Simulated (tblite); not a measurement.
**GeH2BrCl (SMILES [Cl][GeH2][Br]) at 3 levels**

We compute a comparison of 3 runs (IPEA1-xTB, GFN2-xTB, GFN1-xTB) of GeH2BrCl. 

Program for the calculation: tblite 0.8.0.

12 further runs of the same task are left out: 12 set aside as unsound or not needed.

## (1) The structure to begin with

GeH2BrCl: 5 atoms, total charge 0, spin state singlet. SMILES: `[Cl][GeH2][Br]`. The Ge2–Br3 distance was set to 3.440 Å, away from the relaxed value. At this shape a bond of the SMILES string is far longer than usual.

Bond lengths: Cl1–Ge2 2.141 Å, Ge2–H4 1.529 Å, Ge2–H5 1.529 Å. Angles: Cl1–Ge2–H4 108.0°, Cl1–Ge2–H5 108.0°, H4–Ge2–H5 115.4°. A long bond or contact: Ge2–Br3 3.440 Å.

## (2) Energy and forces at IPEA1-xTB (run 1)

start.xyz

```xyz
5

Cl    -2.537781     0.875139     0.343316
Ge    -0.807981     0.490939    -0.858784
Br     1.631600    -0.892800     1.133200
H     -1.194081    -0.532161    -1.927184
H     -0.294581     1.830239    -1.387784
```

xtb_job.py

```python
import json
import numpy as np
from ase.io import read
from tblite.ase import TBLite
from ase.units import kcal, mol as mol_
from ase.units import Debye

atoms = read("start.xyz")
start = atoms.get_positions()

atoms.calc = TBLite(
    method="IPEA1-xTB",
    charge=0,
    multiplicity=1,
    accuracy=0.1,
    spin_polarization=1.0,
    verbosity=0,
)
print(f"Energy: {atoms.get_potential_energy() / (kcal / mol_):.6f} kcal/mol")
print(f"Dipole: {np.linalg.norm(atoms.get_dipole_moment()) / Debye:.4f} D")
print("Charges:", np.round(atoms.get_charges(), 4))
print("Forces (eV/angstrom):")
for a, F in zip(atoms, atoms.get_forces()):
    print(f"{a.symbol:<2} {F[0]:11.6f} {F[1]:11.6f} {F[2]:11.6f}")
json.dump(dict(energy=atoms.get_potential_energy(), forces=atoms.get_forces().tolist(), dipole=atoms.get_dipole_moment().tolist(), charges=atoms.get_charges().tolist(),
               symbols=atoms.get_chemical_symbols(), start=start.tolist(), final=atoms.positions.tolist()), open("results.json", "w"))
```

The run is started by

```bash
$ python xtb_job.py
```

Standard output:

```text
Energy: -7297.222036 kcal/mol
Dipole: 3.8869 D
Charges: [ 0.049  -0.0943 -0.0943  0.0698  0.0698]
Forces (eV/angstrom):
Cl    1.307734   -0.327616   -0.746164
Ge    0.582742   -0.433340    0.922643
Br   -2.087302    1.181323   -1.692938
H     0.474389    0.777324    0.983943
H    -0.277563   -1.197691    0.532516
```

Run time: 1.7 s. Hardware: 1 thread of Intel Xeon at 2.50GHz (Skylake/Cascade Lake), shared host.

## (3) Energy and forces at GFN2-xTB (run 2)

run.py

```python
"""GFN2-xTB energy and gradient"""
import json
import numpy as np
from tblite.interface import Calculator

symbols = ["Cl", "Ge", "Br", "H", "H"]
numbers = np.array([17, 32, 35, 1, 1])
positions = np.array([  # bohr
    [-4.795711, 1.653773, 0.648773],
    [-1.526863, 0.927740, -1.622867],
    [3.083277, -1.687147, 2.141438],
    [-2.256486, -1.005639, -3.641850],
    [-0.556677, 3.458650, -2.622532],
])

calculator = Calculator("GFN2-xTB", numbers, positions, charge=0, uhf=0)
calculator.set("verbosity", 0)
calculator.set("accuracy", 0.1)
calculator.add("spin-polarization", 1.0)
result = calculator.singlepoint()

print(f"Total energy: {result.get('energy'):.8f} Eh")
eps = np.atleast_2d(result.get("orbital-energies")) * 27.211386
occ = np.atleast_2d(result.get("orbital-occupations"))
filled = occ.sum(axis=0) if eps.shape[0] == 1 else occ[0]
homo = np.nonzero(filled > 0.5)[0].max()
print(f"HOMO {eps[0, homo]:.4f} eV")
if homo + 1 < eps.shape[1]:
    print(f"LUMO {eps[0, homo + 1]:.4f} eV, gap {eps[0, homo + 1] - eps[0, homo]:.4f} eV")
mu = result.get("dipole") * 2.541746
print(f"dipole: {np.linalg.norm(mu):.4f} D, components " + " ".join(f"{c:.4f}" for c in mu))
q = result.get("charges")
g = result.get("gradient")
print("atom     charge      dE/dx        dE/dy        dE/dz   (Eh/bohr)")
for i, s in enumerate(symbols):
    print(f"{s:<2}{i + 1:<3} {q[i]:9.4f} {g[i, 0]:12.7f} {g[i, 1]:12.7f} {g[i, 2]:12.7f}")
print(f"gradient norm {np.linalg.norm(g):.6f} Eh/bohr")
out = {k: np.asarray(result.get(k)).tolist() for k in ("energy", "gradient", "charges", "dipole", "orbital-energies", "orbital-occupations")}
out.update(symbols=symbols, positions=(positions * 0.529177210903).tolist())
json.dump(out, open("results.json", "w"))
```

The run is started by

```bash
$ python run.py
```

Standard output:

```text
Total energy: -11.59912859 Eh
HOMO -10.3377 eV
LUMO -9.6979 eV, gap 0.6398 eV
dipole: 5.7339 D, components -3.5253 2.2394 -3.9287
atom     charge      dE/dx        dE/dy        dE/dz   (Eh/bohr)
Cl1     -0.0611   -0.0127185    0.0030927    0.0076665
Ge2      0.2533   -0.0057965    0.0090887   -0.0300979
Br3     -0.3219    0.0222701   -0.0126989    0.0184782
H 4      0.0649   -0.0011754    0.0021022    0.0023945
H 5      0.0649   -0.0025798   -0.0015848    0.0015587
gradient norm 0.047686 Eh/bohr
```

Run time: 0.3 s. Hardware: 1 thread of Intel Xeon at 2.50GHz (Skylake/Cascade Lake), shared host.

## (4) Energy and gradient at GFN1-xTB (run 3)

job.py

```python
import json
import numpy as np
from tblite.interface import Calculator
from tblite.interface import symbols_to_numbers

geometry = """
Cl    -2.537781     0.875139     0.343316
Ge    -0.807981     0.490939    -0.858784
Br     1.631600    -0.892800     1.133200
H     -1.194081    -0.532161    -1.927184
H     -0.294581     1.830239    -1.387784
"""
lines = [l.split() for l in geometry.strip().splitlines()]
symbols = [l[0] for l in lines]
numbers = np.array(symbols_to_numbers(symbols))
positions = np.array([l[1:4] for l in lines], float) / 0.529177210903

calc = Calculator("GFN1-xTB", numbers, positions, charge=0, uhf=0)
calc.set("verbosity", 0)
calc.set("accuracy", 0.1)
result = calc.singlepoint()

print(f"E(total): {result.get('energy') * 627.5095:.8f} kcal/mol")
eps = np.atleast_2d(result.get("orbital-energies")) * 27.211386
occ = np.atleast_2d(result.get("orbital-occupations"))
filled = occ.sum(axis=0) if eps.shape[0] == 1 else occ[0]
homo = np.nonzero(filled > 0.5)[0].max()
print(f"HOMO {eps[0, homo]:.4f} eV")
if homo + 1 < eps.shape[1]:
    print(f"LUMO {eps[0, homo + 1]:.4f} eV, gap {eps[0, homo + 1] - eps[0, homo]:.4f} eV")
mu = result.get("dipole") * 2.541746
print(f"dipole: {np.linalg.norm(mu):.4f} D, components " + " ".join(f"{c:.4f}" for c in mu))
q = result.get("charges")
g = result.get("gradient")
print("atom     charge      dE/dx        dE/dy        dE/dz   (Eh/bohr)")
for i, s in enumerate(symbols):
    print(f"{s:<2}{i + 1:<3} {q[i]:9.4f} {g[i, 0]:12.7f} {g[i, 1]:12.7f} {g[i, 2]:12.7f}")
print(f"gradient norm {np.linalg.norm(g):.6f} Eh/bohr")
out = {k: np.asarray(result.get(k)).tolist() for k in ("energy", "gradient", "charges", "dipole", "orbital-energies", "orbital-occupations")}
out.update(symbols=symbols, positions=(positions * 0.529177210903).tolist())
json.dump(out, open("results.json", "w"))
```

The run is started by

```bash
$ python job.py
```

Standard output:

```text
E(total): -6833.30784196 kcal/mol
HOMO -10.4659 eV
LUMO -9.2912 eV, gap 1.1747 eV
dipole: 4.6484 D, components -2.3003 1.7114 -3.6588
atom     charge      dE/dx        dE/dy        dE/dz   (Eh/bohr)
Cl1     -0.0770   -0.0118589    0.0034477    0.0046791
Ge2      0.3211   -0.0118825    0.0061239   -0.0069607
Br3     -0.1908    0.0298212   -0.0169239    0.0243902
H 4     -0.0266   -0.0082860   -0.0101029   -0.0142035
H 5     -0.0266    0.0022061    0.0174552   -0.0079051
gradient norm 0.054006 Eh/bohr
```

Run time: 0.37 s. Hardware: 1 thread of Intel Xeon at 2.50GHz (Skylake/Cascade Lake), shared host.

## (5) The series

```tsv
run	level	spin polarization	energy (Eh)	dipole moment (D)	largest force (eV/Å)	wall time
1	IPEA1-xTB	1	-11.628863	3.89	2.936	1.7 s
2	GFN2-xTB	1	-11.599129	5.73	1.644	0.3 s
3	GFN1-xTB	–	-10.889569	4.65	2.164	0.37 s
```

## (6) Summary of results

| quantity | value |
| --- | --- |
| run 3: total energy | -10.88957 Eh |
| run 3: dipole moment | 4.65 D |
| run 3: HOMO energy | -10.47 eV |
| run 3: LUMO energy | -9.29 eV |
| run 3: HOMO–LUMO gap | 1.17 eV |
| run 3: largest force on an atom | 2.164 eV/Å |

**Reading.** The dipole moment (its size) runs from 3.89 D (IPEA1-xTB) to 5.73 D (GFN2-xTB). Force-field and semi-empirical energies have zeros of their own, so their totals don't compare. All runs together took 2.4 s, the longest 1.7 s.
